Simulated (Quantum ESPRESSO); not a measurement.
Input of a Quantum ESPRESSO 7.5 run:

The input pw.in:

```
&CONTROL
  calculation = 'scf'
  prefix = 'pwscf'
  outdir = './tmp'
  pseudo_dir = './pseudo'
  tprnfor = .true.
  tstress = .true.
  disk_io = 'low'
/
&SYSTEM
  ibrav = 0
  celldm(1) = 8
  nat = 2
  ntyp = 2
  ecutwfc = 56
  ecutrho = 448
  nbnd = 28
  occupations = 'smearing'
  smearing = 'fd'
  degauss = 0.00367493
  nspin = 2
  starting_magnetization(1) = 0.0556
  starting_magnetization(2) = 0.1875
/
&ELECTRONS
  conv_thr = 4d-10
  electron_maxstep = 120
  mixing_beta = 0.3
/
ATOMIC_SPECIES
Ni    58.6934 ni_pbesol_v1.4.uspp.F.UPF
Fe    55.8450 fe_pbesol_v1.5.uspp.F.UPF
CELL_PARAMETERS alat
  0.5983345342096   0.0000000000000   0.0000000000000
  0.0000000000000   0.5983345342096   0.0000000000000
  0.0000000000000   0.0000000000000   0.8461248723012
ATOMIC_POSITIONS crystal
Ni     0.5000000000    0.5000000000    0.5000000000
Fe     0.0000000000    0.0000000000    0.0000000000
K_POINTS automatic
10 10 8 0 0 0
```

The input bands.in:

```
&CONTROL
  calculation = 'bands'
  prefix = 'pwscf'
  outdir = './tmp'
  pseudo_dir = './pseudo'
  disk_io = 'low'
  verbosity = 'high'
/
&SYSTEM
  ibrav = 0
  celldm(1) = 8
  nat = 2
  ntyp = 2
  ecutwfc = 56
  ecutrho = 448
  nbnd = 28
  occupations = 'smearing'
  smearing = 'fd'
  degauss = 0.00367493
  nspin = 2
  starting_magnetization(1) = 0.0556
  starting_magnetization(2) = 0.1875
/
&ELECTRONS
  conv_thr = 1d-08
  electron_maxstep = 120
  mixing_beta = 0.3
  diago_full_acc = .true.
  startingwfc = 'random'
/
ATOMIC_SPECIES
Ni    58.6934 ni_pbesol_v1.4.uspp.F.UPF
Fe    55.8450 fe_pbesol_v1.5.uspp.F.UPF
CELL_PARAMETERS alat
  0.5983345342096   0.0000000000000   0.0000000000000
  0.0000000000000   0.5983345342096   0.0000000000000
  0.0000000000000   0.0000000000000   0.8461248723012
ATOMIC_POSITIONS crystal
Ni     0.5000000000    0.5000000000    0.5000000000
Fe     0.0000000000    0.0000000000    0.0000000000
K_POINTS crystal
60
 0.0000000000  0.0000000000  0.0000000000 1
 0.0000000000  0.0833333333  0.0000000000 1
 0.0000000000  0.1666666667  0.0000000000 1
 0.0000000000  0.2500000000  0.0000000000 1
 0.0000000000  0.3333333333  0.0000000000 1
 0.0000000000  0.4166666667  0.0000000000 1
 0.0000000000  0.5000000000  0.0000000000 1
 0.0833333333  0.5000000000  0.0000000000 1
 0.1666666667  0.5000000000  0.0000000000 1
 0.2500000000  0.5000000000  0.0000000000 1
 0.3333333333  0.5000000000  0.0000000000 1
 0.4166666667  0.5000000000  0.0000000000 1
 0.5000000000  0.5000000000  0.0000000000 1
 0.4444444444  0.4444444444  0.0000000000 1
 0.3888888889  0.3888888889  0.0000000000 1
 0.3333333333  0.3333333333  0.0000000000 1
 0.2777777778  0.2777777778  0.0000000000 1
 0.2222222222  0.2222222222  0.0000000000 1
 0.1666666667  0.1666666667  0.0000000000 1
 0.1111111111  0.1111111111  0.0000000000 1
 0.0555555556  0.0555555556  0.0000000000 1
 0.0000000000  0.0000000000  0.0000000000 1
 0.0000000000  0.0000000000  0.1250000000 1
 0.0000000000  0.0000000000  0.2500000000 1
 0.0000000000  0.0000000000  0.3750000000 1
 0.0000000000  0.0000000000  0.5000000000 1
 0.0000000000  0.0833333333  0.5000000000 1
 0.0000000000  0.1666666667  0.5000000000 1
 0.0000000000  0.2500000000  0.5000000000 1
 0.0000000000  0.3333333333  0.5000000000 1
 0.0000000000  0.4166666667  0.5000000000 1
 0.0000000000  0.5000000000  0.5000000000 1
 0.0714285714  0.5000000000  0.5000000000 1
 0.1428571429  0.5000000000  0.5000000000 1
 0.2142857143  0.5000000000  0.5000000000 1
 0.2857142857  0.5000000000  0.5000000000 1
 0.3571428571  0.5000000000  0.5000000000 1
 0.4285714286  0.5000000000  0.5000000000 1
 0.5000000000  0.5000000000  0.5000000000 1
 0.4500000000  0.4500000000  0.5000000000 1
 0.4000000000  0.4000000000  0.5000000000 1
 0.3500000000  0.3500000000  0.5000000000 1
 0.3000000000  0.3000000000  0.5000000000 1
 0.2500000000  0.2500000000  0.5000000000 1
 0.2000000000  0.2000000000  0.5000000000 1
 0.1500000000  0.1500000000  0.5000000000 1
 0.1000000000  0.1000000000  0.5000000000 1
 0.0500000000  0.0500000000  0.5000000000 1
 0.0000000000  0.0000000000  0.5000000000 1
 0.0000000000  0.5000000000  0.0000000000 1
 0.0000000000  0.5000000000  0.1000000000 1
 0.0000000000  0.5000000000  0.2000000000 1
 0.0000000000  0.5000000000  0.3000000000 1
 0.0000000000  0.5000000000  0.4000000000 1
 0.0000000000  0.5000000000  0.5000000000 1
 0.5000000000  0.5000000000  0.0000000000 1
 0.5000000000  0.5000000000  0.1250000000 1
 0.5000000000  0.5000000000  0.2500000000 1
 0.5000000000  0.5000000000  0.3750000000 1
 0.5000000000  0.5000000000  0.5000000000 1
```

Potentials or basis: GBRV 1.5 PBEsol.

Command:

```bash
$ OMP_NUM_THREADS=1 mpirun -n 2 pw.x -nk 2 -in pw.in > pw.out
$ OMP_NUM_THREADS=1 mpirun -n 2 pw.x -nk 2 -in bands.in > bands.out
```

What does it give for the absolute moment?

3.64 μB per cell.

Predict the net moment.

3.35 μB per cell.

Stress tensor (GPa, compression positive):
```
-11.19   0.00   0.00
  0.00 -11.19   0.00
  0.00   0.00 -11.45
```

Run time: the PBEsol band structure behind this (2 atoms in its input) took 41 s of wall time on 2 MPI ranks of AMD EPYC 9R45 (Zen 5). The host was shared with other jobs.
